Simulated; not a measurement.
# SbAs: a trial structure relaxed, part 2 of 3

Where does SbAs go from the start given, caesium chloride type (Pm-3m, No. 221)?

DFT PBE, scalar-relativistic, plane waves, PAW.

## 6. Reference for the rattle test (candidate A)

Input file input.yaml:

```yaml
crystal:
  lattice:
    - [3.5804668138, 0.0, 0.0]
    - [0.0, 7.1609336277, 0.0]
    - [0.0, 0.0, 7.1609336277]
  atoms:
    - { symbol: Sb, position: [1.0, 0.5, 0.5] }
    - { symbol: Sb, position: [1.0, 0.5, 0.0] }
    - { symbol: Sb, position: [0.0, 0.0, 0.5] }
    - { symbol: Sb, position: [0.0, 0.0, 0.0] }
    - { symbol: As, position: [0.5, 0.25, 0.25] }
    - { symbol: As, position: [0.5, 0.25, 0.75] }
    - { symbol: As, position: [0.5, 0.75, 0.25] }
    - { symbol: As, position: [0.5, 0.75, 0.75] }
basis:
  ecutwfc: 420
kpoints:
  mp_grid: { grid: [6, 4, 4] }
hamiltonian:
  xc: pbe
scf:
  occupations: { method: gaussian, width: 0.1 }
output:
  forces: true
  stress: true
  eigenvalues: true
```

The run is started by

```bash
> dft run input.yaml --threads 1 --pin off --max-ram 2560MiB --backend cpu --events-out ev --progress --plain --runs-dir out
```

Standard output (excerpt; [...] marks lines left out):

```text
[...]
SCF converged after 8 iterations
Free energy (F): -45359.945528 eV
[...]
E sigma→0 (E₀):  -45359.936509 eV
Entropy (-TS):   -0.018038 eV (-2.255 meV/atom)
Fermi energy:    11.913179 eV
[...]
--- Forces (eV/Å), atoms counted from 1 ---
  atom   1  Sb    -0.00000000    -0.00000000     0.00000000
  atom   2  Sb    -0.00000000     0.00000000    -0.00000000
  atom   3  Sb     0.00000000     0.00000000     0.00000000
[...]
  atom   5  As     0.00000000     0.00000000     0.00000000
  atom   6  As     0.00000000     0.00000000     0.00000000
  atom   7  As     0.00000000     0.00000000     0.00000000
  atom   8  As    -0.00000000    -0.00000000     0.00000000
[...]
--- Stress (GPa, compression-positive) ---
       -0.928782       0.000000       0.000000
        0.000000       0.214322       0.000000
        0.000000      -0.000000       0.214322
  P = ⅓ Tr σ = -0.1667 GPa (-1.667 kbar)
--- Band table (eV; the first three rows and the last of 24) ---
[...]
```

It took 19 s on 1 thread of Intel Xeon Platinum 8375C at 2.90GHz (Ice Lake), shared host; peak memory 0.6 GiB.

The cell is 4 times the relaxed one, so that distortions of longer period can show.

[end of part 2 of 3]
